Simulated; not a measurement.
# Si13C3: random occupations of a lattice

This session takes Si13C3 and sets out to place the elements on a lattice in several ways and compare the relaxed cells.

Method: DFT PBE, scalar-relativistic, plane waves, PAW.

## (1) The system as given

The cell holds 16 atoms (C3Si13): a = 7.095 Å, b = 7.095 Å, c = 7.095 Å, α = 60.00°, β = 60.00°, γ = 60.00°.

The sites of an ideal diamond lattice, at a guessed lattice constant, take 3 C, 13 Si (sublattices apart by semicolons), with a shake of 0.02 Å. Warren-Cowley parameters of the first shell (negative: unlike neighbours preferred): C-Si +0.18. In a cell this small the draw can fall short of the order aimed at.

Coordinates:

```cif
data_structure
_symmetry_space_group_name_H-M 'P 1'
_symmetry_Int_Tables_number 1
_cell_length_a 7.0947
_cell_length_b 7.0947
_cell_length_c 7.0947
_cell_angle_alpha 60.000
_cell_angle_beta 60.000
_cell_angle_gamma 60.000
_cell_volume 252.52
loop_
_atom_site_label
_atom_site_type_symbol
_atom_site_fract_x
_atom_site_fract_y
_atom_site_fract_z
_atom_site_occupancy
C1 C 0.99706 0.99969 0.00558 1
C2 C 0.87390 0.87884 0.86766 1
C3 C 0.87119 0.37517 0.87833 1
Si1 Si 0.49662 0.99820 0.00559 1
Si2 Si 0.99925 0.50101 0.99852 1
Si3 Si 0.99568 0.00352 0.49969 1
Si4 Si 0.49647 0.50349 0.99942 1
Si5 Si 0.50127 0.99848 0.50135 1
Si6 Si 0.99684 0.50516 0.50084 1
Si7 Si 0.49882 0.49934 0.50183 1
Si8 Si 0.87170 0.88054 0.37443 1
Si9 Si 0.37685 0.88196 0.37007 1
Si10 Si 0.87941 0.37536 0.37447 1
Si11 Si 0.37614 0.37864 0.36818 1
Si12 Si 0.36930 0.87463 0.87428 1
Si13 Si 0.37170 0.37667 0.87061 1
```

## (2) Relaxing on a coarse mesh

A cheap relaxation: coarse mesh, no symmetry, loose thresholds.

Input file input.yaml:

```yaml
crystal:
  lattice:
    - [-5.01671196, 5.01671196, 0.0]
    - [-5.01671196, 0.0, 5.01671196]
    - [0.0, 5.01671196, 5.01671196]
  atoms:
    - { symbol: C, position: [0.9970580015, 0.999692625, 0.0055799342] }
    - { symbol: C, position: [0.8739029957, 0.8788371287, 0.8676579406] }
    - { symbol: C, position: [0.8711859438, 0.3751737586, 0.8783315772] }
    - { symbol: Si, position: [0.496624344, 0.9982003916, 0.0055877087] }
    - { symbol: Si, position: [0.9992499239, 0.5010148522, 0.9985177859] }
    - { symbol: Si, position: [0.9956802469, 0.0035202534, 0.4996918703] }
    - { symbol: Si, position: [0.4964745259, 0.5034880431, 0.9994237685] }
    - { symbol: Si, position: [0.5012711598, 0.9984800998, 0.5013516262] }
    - { symbol: Si, position: [0.9968384108, 0.5051601687, 0.5008438844] }
    - { symbol: Si, position: [0.4988211604, 0.499337654, 0.5018295334] }
    - { symbol: Si, position: [0.8717048172, 0.8805439278, 0.3744349577] }
    - { symbol: Si, position: [0.3768490513, 0.8819608139, 0.3700729758] }
    - { symbol: Si, position: [0.8794107662, 0.3753568443, 0.3744670236] }
    - { symbol: Si, position: [0.3761431077, 0.3786398064, 0.3681796363] }
    - { symbol: Si, position: [0.3692991431, 0.8746275629, 0.8742801873] }
    - { symbol: Si, position: [0.3717017854, 0.376672112, 0.8706106459] }
  symmetry: { detect: false }
basis:
  ecutwfc: 420
kpoints:
  mp_grid: { grid: [2, 2, 2], shift: [0.5, 0.5, 0.5] }
hamiltonian:
  xc: pbe
scf:
  occupations: { method: gaussian, width: 0.1 }
  lower_state_search: "off"
output:
  forces: true
  stress: true
  eigenvalues: true
relax:
  adjacent_minimum: "off"
  f_tol: 0.04
  max_steps: 50
  cell: { stress_tol: 0.3 }
```

Launch:

```console
dft run input.yaml --threads 4 --pin off --max-ram 9216MiB --backend cpu --events-out ev --progress --plain --runs-dir out
```

The log of the run (excerpt; [...] marks lines left out):

```text
Warning: RAYON_NUM_THREADS=4 ignored (pool sized by the plan → 4); use --threads N
[...]
Pseudopotentials: kind: paw
Pseudopotential: C, paw, valence charge 4, recommended cutoff 420 eV (normal), C.paw
Pseudopotential: Si, paw, valence charge 4, recommended cutoff 420 eV (normal), Si.paw
Functional definition: PBE
[...]
Crystal: 16 atoms, lattice volume = 252.515 Å³
Basis set: ecut = 420 eV, 4957 PW (Γ), exchange–correlation on 96×96×96 points (8 copies of the dense FFT grid, shifted against one another)
Bands: 48, of which v1, the nominal top of the filled ones, is band 32 counted from 1 (31 counted from 0)
Symmetry: 1 space group operations
k-points: 4 of 8 (time reversal used)
[...]
SCF iter   1: F=—  HF=-9006.128432 eV  |F-HF|=—  |Δ(HF+E_count)|=         —  Δρ=5.58e-3  dr2=1.86e-1  ethr=1.77e-3  ⟨swp⟩=8.5  Hψ=1027  notcnv=0
[...]
relax step   1: F+E_penalty+E_count = -9006.08331875 eV  Δ(F+E_penalty+E_count) = +0.000e0 eV  max|allowed force component| = 4.756e0 eV/Å  Δτ_max = 0.0000 Å  P = +15.562 GPa  Ω = 252.515 Å³  (7 SCF iters, dr2 threshold 1.00e-7 eV, accepted)
[...]
relax step   3: F+E_penalty+E_count = -9010.51912045 eV  Δ(F+E_penalty+E_count) = -4.456e-1 eV  max|allowed force component| = 9.085e-1 eV/Å  Δτ_max = 0.0879 Å  P = -1.964 GPa  Ω = 273.712 Å³  energy of the carried Pulay correction = -1.025e-2 eV  (6 SCF iters, dr2 threshold 1.60e-6 eV, accepted)
[...]
relax step   5: F+E_penalty+E_count = -9011.36227959 eV  Δ(F+E_penalty+E_count) = -4.222e-1 eV  max|allowed force component| = 6.397e-1 eV/Å  Δτ_max = 0.1950 Å  P = -0.092 GPa  Ω = 274.192 Å³  energy of the carried Pulay correction = -1.047e-2 eV  (7 SCF iters, dr2 threshold 1.60e-6 eV, accepted)
[...]
relax step   7: F+E_penalty+E_count = -9011.73032933 eV  Δ(F+E_penalty+E_count) = -1.091e-1 eV  max|allowed force component| = 8.118e-1 eV/Å  Δτ_max = 0.0492 Å  P = -0.143 GPa  Ω = 275.299 Å³  energy of the carried Pulay correction = -1.098e-2 eV  (6 SCF iters, dr2 threshold 1.60e-6 eV, accepted)
[...]
relax step   9: F+E_penalty+E_count = -9012.04242516 eV  Δ(F+E_penalty+E_count) = -3.600e-2 eV  max|allowed force component| = 4.214e-1 eV/Å  Δτ_max = 0.0424 Å  P = -0.184 GPa  Ω = 275.115 Å³  energy of the carried Pulay correction = -1.090e-2 eV  (6 SCF iters, dr2 threshold 1.60e-6 eV, accepted)
relax step  10: F+E_penalty+E_count = -9012.02756583 eV  Δ(F+E_penalty+E_count) = +1.486e-2 eV  max|allowed force component| = 5.892e-1 eV/Å  Δτ_max = 0.0775 Å  P = -0.313 GPa  Ω = 276.455 Å³  energy of the carried Pulay correction = -1.151e-2 eV  (6 SCF iters, dr2 threshold 1.60e-6 eV, [...]
relax step  11: F+E_penalty+E_count = -9012.07681082 eV  Δ(F+E_penalty+E_count) = -3.439e-2 eV  max|allowed force component| = 1.454e-1 eV/Å  Δτ_max = 0.0375 Å  P = +0.062 GPa  Ω = 275.063 Å³  energy of the carried Pulay correction = -1.087e-2 eV  (7 SCF iters, accepted)
```

## (3) The log goes on: elements placed on the diamond lattice with like neighbours

Output, continued:

```text
relax step  12: F+E_penalty+E_count = -9012.06385193 eV  Δ(F+E_penalty+E_count) = +1.296e-2 eV  max|allowed force component| = 2.125e-1 eV/Å  Δτ_max = 0.0492 Å  P = +0.027 GPa  Ω = 275.139 Å³  energy of the carried Pulay correction = -1.091e-2 eV  (6 SCF iters, dr2 threshold 1.32e-6 eV, rejected (line search))
relax step  13: F+E_penalty+E_count = -9012.08295763 eV  Δ(F+E_penalty+E_count) = -6.147e-3 eV  max|allowed force component| = 8.931e-2 eV/Å  Δτ_max = 0.0246 Å  P = +0.001 GPa  Ω = 275.143 Å³  energy of the carried Pulay correction = -1.091e-2 eV  (7 SCF iters, accepted)
relax step  14: F+E_penalty+E_count = -9012.08534549 eV  Δ(F+E_penalty+E_count) = -2.388e-3 eV  max|allowed force component| = 6.470e-2 eV/Å  Δτ_max = 0.0213 Å  P = +0.008 GPa  Ω = 275.310 Å³  energy of the carried Pulay correction = -1.099e-2 eV  (6 SCF iters, dr2 threshold 4.99e-7 eV, accepted)
relax step  15: F+E_penalty+E_count = -9012.08586798 eV  Δ(F+E_penalty+E_count) = -5.225e-4 eV  max|allowed force component| = 2.460e-2 eV/Å  Δτ_max = 0.0085 Å  P = +0.005 GPa  Ω = 275.327 Å³  energy of the carried Pulay correction = -1.099e-2 eV  (6 SCF iters, dr2 threshold 2.62e-7 eV, accepted)
Basis set: ecut = 420 eV, 5369 PW (Γ), exchange–correlation on 96×108×96 points (8 copies of the dense FFT grid, shifted against one another)
Initial wavefunctions: pseudopotential atomic-orbital guess (no wavefunctions were taken with the density)
iter 1 solved again at ethr=1.80e-7 eV; its pass at ethr=3.10e-3 eV (dr2=1.15e-4 eV) is discarded
SCF iter   1: F=—  HF=-9012.112113 eV  |F-HF|=—  |Δ(HF+E_count)|=         —  Δρ=3.07e-4  dr2=5.58e-5  ethr=1.80e-7  ⟨swp⟩=3.0  Hψ=1539  notcnv=0
preconditioner: auto → Resta (q_TF=auto, 2.139 Å⁻¹)  ε∞=5.5  [insulator: Δε(μ)=0.284 eV  Ē_g=8.454 eV  σ=0.100 eV  W_gap=0.96  n_scr=54 (ndim 8)  ℏωp=17.9 eV  f_vac=0.000  D(μ)=1.94/eV (n_scr^D=8)  ε∞_Penn≈5.5]
SCF iter   2: F=—  HF=-9012.112262 eV  |F-HF|=—  |Δ(HF+E_count)|=   1.50e-4  Δρ=1.59e-4  dr2=1.04e-5  ethr=8.72e-8  ⟨swp⟩=2.0  Hψ=320  notcnv=0
SCF iter   3: F=—  HF=-9012.112322 eV  |F-HF|=—  |Δ(HF+E_count)|=   6.01e-5  Δρ=1.89e-5  dr2=1.70e-7  ethr=1.63e-8  ⟨swp⟩=2.0  Hψ=320  notcnv=0
SCF iter   4: F=—  HF=-9012.112263 eV  |F-HF|=—  |Δ(HF+E_count)|=   5.96e-5  Δρ=1.04e-6  dr2=1.97e-9  ethr=2.66e-10  ⟨swp⟩=2.0  Hψ=322  notcnv=0
iter 5 did not close the SCF: its close was put off for the readings that it lacked (scf_convergence_deferred on its scf_iter line)
SCF iter   5: F=-9012.112263 eV  HF=-9012.112263 eV  |F-HF|=6.91e-11  |Δ(HF+E_count)|=   1.24e-9  Δρ=1.99e-7  dr2=1.73e-10  ethr=3.08e-12  ⟨swp⟩=2.0  Hψ=321  notcnv=0
SCF iter   6: F=-9012.112263 eV  HF=-9012.112263 eV  |F-HF|=1.09e-11  |Δ(HF+E_count)|=  1.07e-10  Δρ=5.71e-8  dr2=1.93e-11  ethr=1.00e-12  ⟨swp⟩=4.8  Hψ=670  notcnv=0
SCF 16 converged in 6 iterations: F = -9012.112263 eV  dr2 = 1.93e-11
relax step  16: F+E_penalty+E_count = -9012.11226285 eV  Δ(F+E_penalty+E_count) = -2.639e-2 eV  max|allowed force component| = 2.560e-2 eV/Å  Δτ_max = 0.0000 Å  P = +0.130 GPa  Ω = 275.327 Å³  stress off target by 2.67e-1 GPa  SCF on the basis re-selected at this cell (its energy is not comparable with the rows above)  (6 SCF iters)
basis re-selected at this cell: Δ(F+E_penalty+E_count) = -2.639e-2 eV, ΔP = +0.125 GPa vs the last step (what re-selecting the basis moved, of the pressure what is left beyond the Pulay correction that the steps carried, after the strain that the cell walked since its last selection, with what the two solves' SCF thresholds leave and, on support functions, any second-order correction that the steps lacked; it is no measure of the basis error at this ecutwfc). The dense FFT grid was sized anew with the basis: this SCF ran on 48×54×48 points, the steps before it on 48×48×48, so part of this shift can come from that change (see relax.cell in the input reference). This SCF's stress stands 2.67e-1 GPa from its target on what of the cell is left free (relax.cell.stress_tol is 3.00e-1 GPa) and its largest allowed force component is 2.56e-2 eV/Å (relax.f_tol is 4.00e-2 eV/Å): within both
SCF converged after 6 iterations
Free energy (F): -9012.112263 eV
Harris-Foulkes:  -9012.112263 eV  (|F-HF|=1.09e-11)
Internal energy: -9012.102561 eV  (E = F + TS)
E sigma→0 (E₀):  -9012.107412 eV
Entropy (-TS):   -0.009702 eV (-0.606 meV/atom)
Fermi energy:    6.669715 eV
--- Per-component energies (eV) ---
  E_band       = 72.492119
  E_kinetic    = 788.513542
  E_local      = -792.330698  (includes V_loc(G=0)·N_el)
  E_nonlocal   = 416.727224
  E_hartree    = 247.135009
  E_xc         = -860.366852
  E_vxc        = -784.693394  (∫ρ·V_xc dr)
  E_paw        = -6962.119992  (= ΣΔE_a)
  E_vpaw       = -49.994610  (= ΣTr[D̂ρ^β])
  E_aug_tail   = 0.000099  (compensation charges beyond the density's cutoff)
  E_ewald      = -1849.660892
  E_smearing   = -0.009702  (= −TS)
  E_closure    = -0.000000  (closes the sum)
  Σ components = -9012.112263   (vs F -9012.112263, Δ=0.00e0)
--- Forces (eV/Å), atoms counted from 1 ---
  atom   1  C      0.00030668    -0.00455720    -0.00489318
  atom   2  C      0.00257750     0.01337552     0.00069403
  atom   3  C      0.00099788     0.00517237     0.00143266
  atom   4  Si     0.00484861    -0.01373654     0.01594887
  atom   5  Si    -0.00670206    -0.00749913    -0.00007691
  atom   6  Si     0.00443922    -0.01038709     0.00917943
  atom   7  Si     0.00355889    -0.01910381     0.00477556
  atom   8  Si     0.00436240    -0.00088982     0.01878656
  atom   9  Si    -0.01739649    -0.00668467     0.00572972
  atom  10  Si    -0.00294650    -0.00992125     0.00421582
  atom  11  Si     0.00244639     0.01173394    -0.01355685
  atom  12  Si    -0.01185269     0.00546322    -0.02289575
  atom  13  Si     0.00558708    -0.00072985    -0.00177316
  atom  14  Si     0.00507665     0.00121251    -0.00611144
  atom  15  Si     0.00015017     0.01094936    -0.00947157
  atom  16  Si     0.00454562     0.02560168    -0.00198321
  max |Σ_I F_I| component: 7.58e-7 eV/Å
--- Stress (GPa, compression-positive) ---
        0.141404       0.058837      -0.074736
        0.058837       0.092386      -0.064492
       -0.074736      -0.064492       0.155365
  P = ⅓ Tr σ = 0.1297 GPa (1.297 kbar)
--- Band table (eV) ---
  k-point 0: bands = ["-7.6575", "-5.9005", "-4.3762", "-4.0818", "-2.8663", "-2.8171", "-2.4339", "-2.0921", "-1.6390", "-0.7971", "-0.5729", "-0.1661", "-0.0356", "-0.0197", "0.4438", "1.7197", "2.4083", "2.5339", "3.2017", "3.2537", "3.4182", "3.9881", "4.4785", "4.6560", "4.8895", "5.0126", "5.2835", "5.4418", "5.7069", "5.7574", "6.0725", "6.8192", "6.8773", "7.3391", "7.8459", "8.0647", "8.3985", "8.5818", "8.9845", "9.1658", "9.4141", "9.6035", "9.6347", "9.8573", "10.1583", "10.2692", "10.5731", "10.8114"]
  k-point 1: bands = ["-7.6100", "-5.7780", "-4.6484", "-4.0160", "-3.5688", "-3.0726", "-2.4855", "-2.0852", "-1.1610", "-0.8273", "-0.1160", "0.2199", "0.7148", "1.0795", "1.5046", "1.8159", "1.9843", "2.1741", "2.6363", "2.8918", "3.1826", "3.3880", "3.5967", "3.8343", "4.1718", "4.4304", "4.8035", "4.9898", "5.1389", "5.4770", "5.8638", "6.5290", "6.8170", "7.9230", "8.1456", "8.7539", "8.8417", "9.2264", "9.5498", "9.7776", "10.1384", "10.2734", "10.5600", "10.8280", "10.9650", "11.1523", "11.3631", "11.4608"]
  k-point 2: bands = ["-7.6226", "-5.8564", "-4.5137", "-3.8132", "-3.4800", "-3.1611", "-2.8619", "-1.6429", "-1.1139", "-0.7414", "-0.7163", "-0.1492", "0.5537", "1.0505", "1.5088", "2.1551", "2.2493", "2.3983", "2.5295", "2.8957", "2.9425", "3.5895", "3.6094", "3.9745", "4.1311", "4.4453", "4.7937", "5.0903", "5.2632", "5.7936", "5.8683", "6.3737", "6.4960", "7.4966", "8.3833", "8.8352", "9.3526", "9.3604", "9.5137", "10.0004", "10.2676", "10.3188", "10.5061", "10.5655", "10.8725", "11.2318", "11.3686", "11.5252"]
  k-point 3: bands = ["-7.6100", "-5.7780", "-4.6460", "-4.0186", "-3.5708", "-3.0728", "-2.4821", "-2.0856", "-1.1613", "-0.8259", "-0.1192", "0.2211", "0.7164", "1.0831", "1.5061", "1.8155", "1.9832", "2.1699", "2.6340", "2.8900", "3.1816", "3.3878", "3.5943", "3.8341", "4.1717", "4.4306", "4.8070", "4.9907", "5.1381", "5.4771", "5.8656", "6.5322", "6.8169", "7.9226", "8.1484", "8.7539", "8.8434", "9.2279", "9.5523", "9.7790", "10.1364", "10.2788", "10.5594", "10.8271", "10.9651", "11.1489", "11.3592", "11.4596"]
--- Relaxed structure (15 steps of the walk, 13 accepted, 1 SCFs on fresh bases) ---
  F+E_penalty+E_count = -9012.11226285 eV   max|allowed force component| = 2.560e-2 eV/Å   (the final SCF, on the basis selected at the relaxed cell)
  cell:  # Å, volume = 275.3270 Å³
    - [-5.08426191543658, 4.987419271189591, 0.026655638859981415]
    - [-5.340931685750914, -0.23001413145435273, 5.340821730381427]
    - [-0.02734831114161322, 4.98672659890796, 5.083459287785462]
  atoms:
    - { symbol: C, position: [1.0045083185228094, 0.9012862481083883, 0.005755421523054305] }
    - { symbol: C, position: [0.8951485581053099, 0.8654863403464512, 0.8963360948892378] }
    - { symbol: C, position: [0.8495910717473192, 0.4849695423503324, 0.8511056008671087] }
    - { symbol: Si, position: [0.536491979906322, 0.9841150652534694, -0.021999972322339856] }
    - { symbol: Si, position: [0.9776231223610286, 0.5396440024863074, 0.9788910487504701] }
    - { symbol: Si, position: [0.9770168776266818, -0.01602316620847652, 0.5374826258492863] }
    - { symbol: Si, position: [0.5426128157526927, 0.5103463795854212, 0.9778931460554222] }
    - { symbol: Si, position: [0.490651304084886, 1.0103093666854996, 0.4915557806159878] }
    - { symbol: Si, position: [0.9764230914229911, 0.5102806394967022, 0.5440935048311283] }
    - { symbol: Si, position: [0.5000554843398837, 0.5063780996907312, 0.5004560979722081] }
    - { symbol: Si, position: [0.8833557395727271, 0.8763283796230793, 0.323989450619526] }
    - { symbol: Si, position: [0.36836929807460084, 0.8737236709619727, 0.36979485463304496] }
    - { symbol: Si, position: [0.8888070423910746, 0.3628086352627241, 0.389014164050612] }
    - { symbol: Si, position: [0.37114999347642136, 0.3813539467860093, 0.3726306674046324] }
    - { symbol: Si, position: [0.32263695464819975, 0.876439829008296, 0.8846160383711987] }
    - { symbol: Si, position: [0.38777373156705486, 0.3632590629630937, 0.8892465318894203] }
```

Wall time 17 s (4 threads of Intel Xeon 6975P-C (Granite Rapids), shared host); peak memory 0.62 GiB.

Relaxation path:

```
step  energy from step 1 (eV/cell)  largest force component (eV/Å)  pressure (GPa)  volume (Å³)
   1                        0.0000                          4.7556           15.56       252.52
   2                       -3.9902                          1.1699            1.56       266.32
   3                       -4.4358                          0.9085           -1.96       273.71
   4                       -4.8568                          0.8458           -1.06       274.15
   5                       -5.2790                          0.6397           -0.09       274.19
   6                       -5.5379                          0.7654            0.39       274.32
   7                       -5.6470                          0.8118           -0.14       275.30
   8                       -5.9231                          0.6376            0.36       274.31
   9                       -5.9591                          0.4214           -0.18       275.12
 10x                       -5.9442                          0.5892           -0.31       276.46
  11                       -5.9935                          0.1454            0.06       275.06
 12x                       -5.9805                          0.2125            0.03       275.14
  13                       -5.9996                          0.0893            0.00       275.14
  14                       -6.0020                          0.0647            0.01       275.31
  15                       -6.0025                          0.0246            0.00       275.33
  16                       -6.0289                          0.0256            0.13       275.33
```

Step 1 is the start. Step 16 repeats the geometry before on a plane-wave basis chosen anew for that cell, so the energy can jump there without any move; the table keeps such jumps. 2 steps were tried and not accepted (marked x).

| input's cell | before | after | change |
| --- | --- | --- | --- |
| a (Å) | 7.095 | 7.122 | +0.4 % |
| b (Å) | 7.095 | 7.557 | +6.5 % |
| c (Å) | 7.095 | 7.121 | +0.4 % |
| α (°) | 60.00 | 60.93 | +0.93° |
| β (°) | 60.00 | 60.28 | +0.28° |
| γ (°) | 60.00 | 60.93 | +0.93° |
| volume (Å³/atom) | 15.78 | 17.21 | +9.0 % |


(Part 1 of 2 ends here.)
